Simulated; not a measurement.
# K2Li2C: a trial structure relaxed, part 2 of 4

The task: take a trial cell of K2Li2C to zero force and stress.

DFT PBE, scalar-relativistic, plane waves, PAW. Earlier steps stand in the parts before.

### Step 4. A loose first relaxation

Contents of input.yaml:

```yaml
crystal:
  lattice:
    - [5.11679015, 0.0, 0.0]
    - [-2.55839507, 4.43127025, 0.0]
    - [0.0, 0.0, 4.77896126]
  atoms:
    - { symbol: K, position: [0.33333333, 0.66666667, 0.0] }
    - { symbol: K, position: [0.66666667, 0.33333333, 0.0] }
    - { symbol: Li, position: [0.0, 0.0, 0.70261826] }
    - { symbol: Li, position: [0.0, 0.0, 0.29738174] }
    - { symbol: C, position: [0.0, 0.0, 0.0], spin: 1.0 }
basis:
  ecutwfc: 420
kpoints:
  mp_grid: { grid: [6, 6, 4] }
hamiltonian:
  xc: pbe
scf:
  occupations: { method: gaussian, width: 0.1 }
  lower_state_search: "off"
output:
  forces: true
  stress: true
  eigenvalues: true
  populations: true
magnetization:
  spin_polarized: true
relax:
  adjacent_minimum: "off"
  f_tol: 0.04
  max_steps: 70
  cell: { stress_tol: 0.4 }
```

On the command line:

```
$ dft run input.yaml --threads 1 --pin off --max-ram 2560MiB --backend cpu --events-out ev --progress --plain --runs-dir out
```

Log:

```text
Warning: RAYON_NUM_THREADS=1 ignored (pool sized by the plan → 1); use --threads N
Engine: dft, aarch64-unknown-linux-gnu
Pseudopotentials: kind: paw
Pseudopotential: K, paw, valence charge 9, recommended cutoff 420 eV (normal), K.paw
Pseudopotential: Li, paw, valence charge 3, recommended cutoff 420 eV (normal), Li.paw
Pseudopotential: C, paw, valence charge 4, recommended cutoff 420 eV (normal), C.paw
Functional definition: PBE
  parameter kappa = 0.804
  parameter beta = 0.06672455060314922
  exchange = pbe_x(kappa = kappa, mu = beta*pi^2/3)
  correlation = pbe_c(beta = beta)
Crystal: 5 atoms, lattice volume = 108.358 Å³
Basis set: ecut = 420 eV, 2097 PW (Γ), exchange–correlation on 72×72×64 points (8 copies of the dense FFT grid, shifted against one another)
Bands: 20, of which v1, the nominal top of the filled ones, is band 14 counted from 1 (13 counted from 0)
Symmetry: 24 space group operations
Space group: P6/mmm (ITA 191), of the structure as read, at distance tolerance 4.8e-5 Å
Magnetic group: BNS 191.233 (UNI 1463), of the structure as read, at distance tolerance 4.8e-5 Å
k-points: 21 of 144
Non-local potential: K, projectors of the file, l = 0: 3, l = 1: 2, l = 2: 2
Non-local potential: Li, projectors of the file, l = 0: 3, l = 1: 2, l = 2: 1
Non-local potential: C, projectors of the file, l = 0: 2, l = 1: 2, l = 2: 1
PAW form: soft (Blöchl's): semilocal exchange-correlation on the pseudo side does not see the compensation charge
PAW one-centre angular grid: K, 110 points (default); XC on 64 Gauss nodes
PAW one-centre angular grid: Li, 110 points (default); XC on 64 Gauss nodes
PAW one-centre angular grid: C, 110 points (default); XC on 64 Gauss nodes
Initial density: superposition of atomic densities (chi_scale 0.1, normalization cell, long waves kept (reshape's long-wave potential 0.00 eV rms))
Starting moments: Σ|m| = 1 μB on 1 of 5 sites
Initial wavefunctions: pseudopotential atomic-orbital guess
Functional: x = pbe(κ = 0.804, μ = 0.2195149727645171), c = pbe(β = 0.06672455060314922)
SCF iter   1: F=—  HF=-3732.979154 eV  |F-HF|=—  |Δ(HF+E_count)|=         —  Δρ=6.90e-2 (↑4.21e-2 ↓6.90e-2)  dr2=2.96e1  dr2_m=2.20e-1  M=0.000 μB ∫|m|=0.259 μB  β_m=0.30  ethr=3.10e-3  ⟨swp⟩=5.7  Hψ=4081  notcnv=0
preconditioner: auto → Resta (q_TF=auto, 2.177 Å⁻¹)  ε∞=2.3  [insulator: Δε(μ)=1.271 eV  Ē_g=13.929 eV  σ=0.100 eV  W_gap=1.00  n_scr=20 (ndim 8)  ℏωp=16.0 eV  f_vac=0.000  D(μ)=0.00/eV (n_scr^D=0)  ε∞_Penn≈2.3]
spin=Collinear: Resta preconditioning applied to the charge; magnetization (m = ρ↑ − ρ↓) channel mixes plain (no charge-response kernel on spin).
SCF iter   2: F=—  HF=-3727.415057 eV  |F-HF|=—  |Δ(HF+E_count)|=    5.56e0  Δρ=1.77e-2 (↑1.65e-2 ↓1.77e-2)  dr2=8.60e-1  dr2_m=4.41e-2  M=0.309 μB ∫|m|=0.665 μB  β_m=0.30  ethr=3.10e-3  ⟨swp⟩=3.0  Hψ=2084  notcnv=0  defer=65
preconditioner: auto → Kerker (q_TF=auto, 2.177 Å⁻¹)  [metal: Δε(μ)=0.042 eV  Ē_g=13.089 eV  σ=0.100 eV  W_gap=0.23  n_scr=20 (ndim 8)  ℏωp=16.0 eV  f_vac=0.000  D(μ)=1.70/eV (n_scr^D=8)]
spin=Collinear: Kerker preconditioning applied to the charge; magnetization (m = ρ↑ − ρ↓) channel mixes plain (no charge-response kernel on spin).
SCF iter   3: F=—  HF=-3727.358004 eV  |F-HF|=—  |Δ(HF+E_count)|=   5.71e-2  Δρ=1.20e-2 (↑8.80e-3 ↓1.20e-2)  dr2=5.32e-1  dr2_m=4.69e-2  M=0.439 μB ∫|m|=0.795 μB  β_m=1.00  ethr=3.07e-3  ⟨swp⟩=2.0  Hψ=1037  notcnv=0  defer=61
SCF iter   4: F=—  HF=-3727.452670 eV  |F-HF|=—  |Δ(HF+E_count)|=   9.47e-2  Δρ=1.05e-2 (↑1.05e-2 ↓9.41e-3)  dr2=9.99e-1  dr2_m=2.27e-3  M=0.334 μB ∫|m|=0.834 μB  β_m=0.30  ethr=1.90e-3  ⟨swp⟩=3.3  Hψ=1732  notcnv=0  defer=54
SCF iter   5: F=—  HF=-3727.341355 eV  |F-HF|=—  |Δ(HF+E_count)|=   1.11e-1  Δρ=7.22e-3 (↑7.22e-3 ↓3.86e-3)  dr2=6.82e-2  dr2_m=2.75e-2  M=0.491 μB ∫|m|=1.019 μB  β_m=1.00  ethr=1.90e-3  ⟨swp⟩=2.0  Hψ=1255  notcnv=0  defer=55
SCF iter   6: F=—  HF=-3727.373403 eV  |F-HF|=—  |Δ(HF+E_count)|=   3.20e-2  Δρ=3.03e-3 (↑2.47e-3 ↓3.03e-3)  dr2=4.56e-2  dr2_m=3.37e-3  M=0.485 μB ∫|m|=1.121 μB  β_m=1.00  ethr=2.44e-4  ⟨swp⟩=2.0  Hψ=1365  notcnv=0  defer=56
SCF iter   7: F=—  HF=-3727.375353 eV  |F-HF|=—  |Δ(HF+E_count)|=   1.95e-3  Δρ=1.39e-3 (↑1.39e-3 ↓1.21e-3)  dr2=2.29e-3  dr2_m=1.22e-3  M=0.471 μB ∫|m|=1.194 μB  β_m=0.30  ethr=1.63e-4  ⟨swp⟩=2.0  Hψ=1079  notcnv=0  defer=55
Mixer restart at iter 7: flushing history
spin-set hold released at iteration 7 (site moments contracting): the magnetisation degrees of freedom join the quasi-Newton model from the next iteration; the mixer history was flushed
SCF iter   8: F=—  HF=-3727.378496 eV  |F-HF|=—  |Δ(HF+E_count)|=   3.14e-3  Δρ=1.17e-3 (↑1.17e-3 ↓9.46e-4)  dr2=1.61e-3  dr2_m=8.43e-4  M=0.461 μB ∫|m|=1.211 μB  β_m=0.65  ethr=8.18e-6  ⟨swp⟩=1.2  Hψ=815  notcnv=0  defer=55
SCF iter   9: F=—  HF=-3727.383865 eV  |F-HF|=—  |Δ(HF+E_count)|=   5.37e-3  Δρ=4.46e-4 (↑2.55e-4 ↓4.46e-4)  dr2=4.04e-4  dr2_m=9.25e-5  M=0.410 μB ∫|m|=1.279 μB  β_m=0.79  ethr=5.74e-6  ⟨swp⟩=2.2  Hψ=1349  notcnv=0  defer=55
SCF iter  10: F=—  HF=-3727.384834 eV  |F-HF|=—  |Δ(HF+E_count)|=   9.68e-4  Δρ=2.62e-4 (↑2.62e-4 ↓2.57e-4)  dr2=2.61e-4  dr2_m=4.79e-5  M=0.387 μB ∫|m|=1.308 μB  β_m=0.90  ethr=1.44e-6  ⟨swp⟩=2.0  Hψ=986  notcnv=0  defer=55
SCF iter  11: F=—  HF=-3727.385639 eV  |F-HF|=—  |Δ(HF+E_count)|=   8.06e-4  Δρ=7.31e-5 (↑7.31e-5 ↓6.56e-5)  dr2=3.88e-5  dr2_m=2.14e-6  M=0.354 μB ∫|m|=1.351 μB  β_m=0.95  ethr=9.33e-7  ⟨swp⟩=2.0  Hψ=1241  notcnv=0  defer=55
SCF iter  12: F=—  HF=-3727.385728 eV  |F-HF|=—  |Δ(HF+E_count)|=   8.87e-5  Δρ=4.42e-5 (↑4.42e-5 ↓4.05e-5)  dr2=6.22e-6  dr2_m=1.24e-6  M=0.345 μB ∫|m|=1.364 μB  β_m=0.97  ethr=1.39e-7  ⟨swp⟩=2.5  Hψ=1417  notcnv=0  defer=54
SCF iter  13: F=—  HF=-3727.385747 eV  |F-HF|=—  |Δ(HF+E_count)|=   1.89e-5  Δρ=3.58e-5 (↑3.58e-5 ↓1.08e-5)  dr2=8.95e-7  dr2_m=4.61e-7  M=0.349 μB ∫|m|=1.358 μB  β_m=0.98  ethr=2.22e-8  ⟨swp⟩=2.0  Hψ=1257  notcnv=0  defer=54
SCF iter  14: F=—  HF=-3727.385747 eV  |F-HF|=—  |Δ(HF+E_count)|=   3.97e-7  Δρ=1.22e-5 (↑1.22e-5 ↓4.06e-6)  dr2=1.15e-7  dr2_m=5.59e-8  M=0.350 μB ∫|m|=1.357 μB  β_m=0.99  ethr=3.20e-9  ⟨swp⟩=2.0  Hψ=930  notcnv=0  defer=54
iter 15 did not close the SCF: its close was put off until two iterations running show no level that it waits for move by more than its bar (scf_convergence_deferred on its scf_iter line)
SCF iter  15: F=-3727.385747 eV  HF=-3727.385747 eV  |F-HF|=1.98e-9  |Δ(HF+E_count)|=   6.03e-8  Δρ=8.14e-7 (↑8.14e-7 ↓6.32e-7)  dr2=2.90e-9  dr2_m=2.34e-10  M=0.350 μB ∫|m|=1.357 μB  β_m=1.00  ethr=3.57e-10  ⟨swp⟩=9.7  Hψ=3880  notcnv=0
iter 16 did not close the SCF: its close was put off until two iterations running show no level that it waits for move by more than its bar (scf_convergence_deferred on its scf_iter line)
SCF iter  16: F=-3727.385747 eV  HF=-3727.385747 eV  |F-HF|=4.32e-11  |Δ(HF+E_count)|=   3.06e-9  Δρ=4.83e-7 (↑4.83e-7 ↓2.43e-7)  dr2=6.75e-10  dr2_m=7.57e-11  M=0.350 μB ∫|m|=1.357 μB  β_m=1.00  ethr=1.04e-11  ⟨swp⟩=1.0  Hψ=1975  notcnv=0
SCF iter  17: F=-3727.385747 eV  HF=-3727.385747 eV  |F-HF|=1.50e-11  |Δ(HF+E_count)|=  2.24e-10  Δρ=7.07e-8 (↑5.93e-8 ↓7.07e-8)  dr2=4.21e-11  dr2_m=1.46e-12  M=0.350 μB ∫|m|=1.357 μB  ethr=2.41e-12  ⟨swp⟩=1.0  Hψ=2052  notcnv=0
SCF 1 converged in 17 iterations: F = -3727.385747 eV  dr2 = 4.21e-11
relax step   1: F+E_penalty+E_count = -3727.38574728 eV  Δ(F+E_penalty+E_count) = +0.000e0 eV  max|allowed force component| = 7.146e0 eV/Å  Δτ_max = 0.0000 Å  P = +18.125 GPa  Ω = 108.358 Å³  (17 SCF iters, dr2 threshold 1.00e-7 eV, accepted)
[... from here on, the SCF cycles and remarks between the steps are left out ...]
relax step   2: F+E_penalty+E_count = -3729.16446761 eV  Δ(F+E_penalty+E_count) = -1.779e0 eV  max|allowed force component| = 3.575e0 eV/Å  Δτ_max = 0.0468 Å  P = +11.102 GPa  Ω = 119.107 Å³  energy of the carried Pulay correction = -3.173e-3 eV  (10 SCF iters, dr2 threshold 5.00e-7 eV, accepted)
relax step   3: F+E_penalty+E_count = -3730.13785621 eV  Δ(F+E_penalty+E_count) = -9.734e-1 eV  max|allowed force component| = 1.078e0 eV/Å  Δτ_max = 0.0479 Å  P = +6.656 GPa  Ω = 128.100 Å³  energy of the carried Pulay correction = -5.607e-3 eV  (10 SCF iters, dr2 threshold 5.00e-7 eV, accepted)
relax step   4: F+E_penalty+E_count = -3730.61845866 eV  Δ(F+E_penalty+E_count) = -4.806e-1 eV  max|allowed force component| = 3.031e-1 eV/Å  Δτ_max = 0.0164 Å  P = +3.924 GPa  Ω = 138.275 Å³  energy of the carried Pulay correction = -8.149e-3 eV  (23 SCF iters, dr2 threshold 5.00e-7 eV, accepted)
relax step   5: F+E_penalty+E_count = -3730.89132405 eV  Δ(F+E_penalty+E_count) = -2.729e-1 eV  max|allowed force component| = 3.666e-1 eV/Å  Δτ_max = 0.0012 Å  P = +2.289 GPa  Ω = 145.990 Å³  energy of the carried Pulay correction = -9.944e-3 eV  (13 SCF iters, dr2 threshold 5.00e-7 eV, accepted)
relax step   6: F+E_penalty+E_count = -3731.09070025 eV  Δ(F+E_penalty+E_count) = -1.994e-1 eV  max|allowed force component| = 7.136e-2 eV/Å  Δτ_max = 0.0478 Å  P = +1.572 GPa  Ω = 152.864 Å³  energy of the carried Pulay correction = -1.146e-2 eV  (10 SCF iters, dr2 threshold 5.00e-7 eV, accepted)
relax step   7: F+E_penalty+E_count = -3731.19969334 eV  Δ(F+E_penalty+E_count) = -1.090e-1 eV  max|allowed force component| = 4.577e-3 eV/Å  Δτ_max = 0.0331 Å  P = +0.687 GPa  Ω = 160.271 Å³  energy of the carried Pulay correction = -1.300e-2 eV  (12 SCF iters, dr2 threshold 5.00e-7 eV, accepted)
relax step   8: F+E_penalty+E_count = -3731.23334463 eV  Δ(F+E_penalty+E_count) = -3.365e-2 eV  max|allowed force component| = 1.599e-2 eV/Å  Δτ_max = 0.0297 Å  P = -0.097 GPa  Ω = 166.249 Å³  energy of the carried Pulay correction = -1.419e-2 eV  (12 SCF iters, dr2 threshold 5.00e-7 eV, accepted)
relax step   9: F+E_penalty+E_count = -3731.45651274 eV  Δ(F+E_penalty+E_count) = -2.232e-1 eV  max|allowed force component| = 8.044e-2 eV/Å  Δτ_max = 0.0000 Å  P = +1.087 GPa  Ω = 166.249 Å³  stress off target by 2.64e0 GPa  SCF on the basis re-selected at this cell (its energy is not comparable with the rows above)  (12 SCF iters)
relax step  10: F+E_penalty+E_count = -3731.52990106 eV  Δ(F+E_penalty+E_count) = -7.339e-2 eV  max|allowed force component| = 2.060e-2 eV/Å  Δτ_max = 0.0230 Å  P = +0.636 GPa  Ω = 172.720 Å³  energy of the carried Pulay correction = -1.487e-3 eV  (11 SCF iters, dr2 threshold 5.00e-7 eV, accepted)
relax step  11: F+E_penalty+E_count = -3731.56686635 eV  Δ(F+E_penalty+E_count) = -3.697e-2 eV  max|allowed force component| = 3.782e-2 eV/Å  Δτ_max = 0.0332 Å  P = +0.311 GPa  Ω = 179.572 Å³  energy of the carried Pulay correction = -3.521e-3 eV  (11 SCF iters, dr2 threshold 5.00e-7 eV, accepted)
relax step  12: F+E_penalty+E_count = -3731.57407038 eV  Δ(F+E_penalty+E_count) = -7.204e-3 eV  max|allowed force component| = 4.632e-2 eV/Å  Δτ_max = 0.0191 Å  P = -0.040 GPa  Ω = 186.497 Å³  energy of the carried Pulay correction = -6.141e-3 eV  (11 SCF iters, dr2 threshold 5.00e-7 eV, accepted)
relax step  13: F+E_penalty+E_count = -3731.57425622 eV  Δ(F+E_penalty+E_count) = -1.858e-4 eV  max|allowed force component| = 1.468e-2 eV/Å  Δτ_max = 0.0094 Å  P = +0.005 GPa  Ω = 186.932 Å³  energy of the carried Pulay correction = -6.325e-3 eV  (9 SCF iters, dr2 threshold 1.34e-7 eV, accepted)
relax step  14: F+E_penalty+E_count = -3731.58403250 eV  Δ(F+E_penalty+E_count) = -9.776e-3 eV  max|allowed force component| = 1.300e-2 eV/Å  Δτ_max = 0.0000 Å  P = +0.025 GPa  Ω = 186.932 Å³  stress off target by 1.07e-1 GPa  SCF on the basis re-selected at this cell (its energy is not comparable with the rows above)  (10 SCF iters)
basis re-selected at this cell: Δ(F+E_penalty+E_count) = -9.776e-3 eV, ΔP = +0.020 GPa vs the last step (what re-selecting the basis moved, of the pressure what is left beyond the Pulay correction that the steps carried, after the strain that the cell walked since its last selection, with what the two solves' SCF thresholds leave and, on support functions, any second-order correction that the steps lacked; it is no measure of the basis error at this ecutwfc). The dense FFT grid was sized anew with the basis: this SCF ran on 40×40×48 points, the steps before it on 40×40×45, so part of this shift can come from that change (see relax.cell in the input reference). This SCF's stress stands 1.07e-1 GPa from its target on what of the cell is left free (relax.cell.stress_tol is 4.00e-1 GPa) and its largest allowed force component is 1.30e-2 eV/Å (relax.f_tol is 4.00e-2 eV/Å): within both
SCF converged after 10 iterations
Magnetization: 1.2070 μB (14.6035 up, 13.3965 down)
Absolute magnetization: 1.3174 μB (∫|ρ↑−ρ↓|, with the PAW one-centre terms)
Spin contamination: 0.0394 ħ² per cell (⟨S²⟩ above its minimum at these occupations)
Per-site moments (μB) at R_I (Å): [(0.01198926425703497, 1.3129194836430151), (0.011989264257034936, 1.312919483643015), (0.016195612329510587, 0.8202700810098015), (0.016195612329510552, 0.8202700810098011), (0.49937029904816926, 0.8202700810098011)]
Free energy (F): -3731.584032 eV
Harris-Foulkes:  -3731.584032 eV  (|F-HF|=3.03e-9)
Internal energy: -3731.557863 eV  (E = F + TS)
E sigma→0 (E₀):  -3731.570948 eV
Entropy (-TS):   -0.026169 eV (-5.234 meV/atom)
Fermi energy:    1.491240 eV
--- Per-component energies (eV) ---
  E_band       = -469.098090
  E_kinetic    = 631.134228
  E_local      = -2385.487086  (includes V_loc(G=0)·N_el)
  E_nonlocal   = -13.184706
  E_hartree    = 898.858112
  E_xc         = -335.291715
  E_vxc        = -410.922186  (∫ρ·V_xc dr)
  E_paw        = -1703.872056  (= ΣΔE_a)
  E_vpaw       = -88.355501  (= ΣTr[D̂ρ^β])
  E_aug_tail   = 0.000025  (compensation charges beyond the density's cutoff)
  E_ewald      = -823.714666
  E_smearing   = -0.026169  (= −TS)
  E_closure    = 0.000000  (closes the sum)
  Σ components = -3731.584032   (vs F -3731.584032, Δ=0.00e0)
--- Forces (eV/Å), atoms counted from 1 ---
  atom   1  K      0.00000000     0.00000000     0.00000000
  atom   2  K      0.00000000    -0.00000000     0.00000000
  atom   3  Li     0.00000000     0.00000000    -0.01300179
  atom   4  Li     0.00000000     0.00000000     0.01300179
  atom   5  C      0.00000000     0.00000000     0.00000000
  max |Σ_I F_I| component: 0.00e0 eV/Å
--- Stress (GPa, compression-positive) ---
       -0.015689       0.000000       0.000000
        0.000000      -0.015689       0.000000
        0.000000       0.000000       0.107105
  P = ⅓ Tr σ = 0.0252 GPa (0.252 kbar)
--- Band table (eV; the first three rows and the last of 42) ---
  k-point 0 ↑: bands = ["-44.8834", "-44.8808", "-30.0063", "-29.8118", "-13.7375", "-13.7375", "-13.5365", "-13.3244", "-13.1060", "-13.1060", "-7.0666", "0.1533", "0.4221", "0.6294", "0.6294", "4.1011", "4.1410", "5.7528", "5.7528", "5.7600"]
  k-point 1 ↑: bands = ["-44.8834", "-44.8809", "-30.0063", "-29.8118", "-13.7375", "-13.7375", "-13.5366", "-13.3244", "-13.1060", "-13.1060", "-7.0661", "-0.0043", "0.6418", "0.6418", "0.7789", "2.9161", "5.0243", "5.0243", "5.3119", "5.5476"]
  k-point 2 ↑: bands = ["-44.8834", "-44.8809", "-30.0063", "-29.8118", "-13.7375", "-13.7375", "-13.5368", "-13.3245", "-13.1060", "-13.1060", "-7.0656", "-0.0806", "0.6545", "0.6545", "1.1922", "2.2222", "4.7469", "4.7469", "5.4189", "5.4189"]
  k-point 20 ↓: bands = ["-44.8580", "-44.8557", "-29.9015", "-29.9015", "-13.8489", "-13.4371", "-13.4371", "-13.4177", "-13.4177", "-12.9783", "-5.9164", "0.8191", "1.2155", "1.2155", "2.5008", "2.5008", "2.6600", "4.4966", "4.4966", "5.3310"]
--- Relaxed structure (12 steps of the walk, 12 accepted, 2 SCFs on fresh bases) ---
  F+E_penalty+E_count = -3731.58403250 eV   max|allowed force component| = 1.300e-2 eV/Å   (the final SCF, on the basis selected at the relaxed cell)
  cell:  # Å, volume = 186.9317 Å³
    - [5.512832125858904, -3.110187345346069e-9, 0.0]
    - [-2.756416060235951, 4.774252669347876, 0.0]
    - [0.0, 0.0, 7.102360045481234]
  atoms:
    - { symbol: K, position: [0.33333333333333326, 0.6666666666666665, -1.451966970727699e-19] }
    - { symbol: K, position: [0.6666666666666666, 0.3333333333333332, -1.451966970727699e-19] }
    - { symbol: Li, position: [4.0753576939428307e-35, 3.712400886420854e-35, 0.7200179212280424] }
    - { symbol: Li, position: [4.0259630858934584e-35, 6.338245437534881e-36, 0.27998207877195735] }
    - { symbol: C, position: [-7.214221459390616e-36, -4.6997039531024305e-45, -1.451966970727699e-19] }
--- Löwdin populations: 5 sites ---
  site symbol       q [e]    m [muB]
     0      K      8.4513    -0.0612
     1      K      8.4513    -0.0612
     2     Li      2.6316     0.0890
     3     Li      2.6316     0.0890
     4      C      5.4770     1.0759
  spilling = 0.012761 (of n_electrons = 28.000000)
```

Run time: 2 min. Hardware: 1 thread of Arm Neoverse V2, shared host; peak memory 0.49 GiB.

Step by step:

| step | E - E(step 1) (eV/cell) | largest force component (eV/Å) | pressure (GPa) | volume (Å³) |
| --- | --- | --- | --- | --- |
| 1 | 0.0000 | 7.1461 | 18.13 | 108.36 |
| 2 | -1.7787 | 3.5746 | 11.10 | 119.11 |
| 3 | -2.7521 | 1.0776 | 6.66 | 128.10 |
| 4 | -3.2327 | 0.3031 | 3.92 | 138.27 |
| 5 | -3.5056 | 0.3666 | 2.29 | 145.99 |
| 6 | -3.7050 | 0.0714 | 1.57 | 152.86 |
| 7 | -3.8139 | 0.0046 | 0.69 | 160.27 |
| 8 | -3.8476 | 0.0160 | -0.10 | 166.25 |
| 9 | -4.0708 | 0.0804 | 1.09 | 166.25 |
| 10 | -4.1442 | 0.0206 | 0.64 | 172.72 |
| 11 | -4.1811 | 0.0378 | 0.31 | 179.57 |
| 12 | -4.1883 | 0.0463 | -0.04 | 186.50 |
| 13 | -4.1885 | 0.0147 | 0.00 | 186.93 |
| 14 | -4.1983 | 0.0130 | 0.03 | 186.93 |

Step 1 is the start. Steps 9, 14 each repeat the geometry before them on a plane-wave basis chosen anew, so the energy can jump there without any move.

|  | before | after | change |
| --- | --- | --- | --- |
| a (Å) | 5.117 | 5.513 | +7.7 % |
| b (Å) | 5.117 | 5.513 | +7.7 % |
| c (Å) | 4.779 | 7.102 | +48.6 % |
| volume (Å³/atom) | 21.67 | 37.39 | +72.5 % |
| shortest distance (Å) | 1.421 | 1.989 | +39.9 % |
| space group (0.01 Å) | P6/mmm | P6/mmm | same |

Forces and stress were held to the start's 24 operations: a distortion of lower symmetry was not tested.

Site by site:

| atom | moment in the atom's sphere (μB) | Löwdin electrons |
| --- | --- | --- |
| K1 | 0.01 | 8.45 |
| K2 | 0.01 | 8.45 |
| Li3 | 0.02 | 2.63 |
| Li4 | 0.02 | 2.63 |
| C5 | 0.50 | 5.48 |

The Löwdin counts miss 0.36 of the 28 electrons, which the atomic orbitals do not span, so they are no charges.

(Part 2 of 4 ends here.)
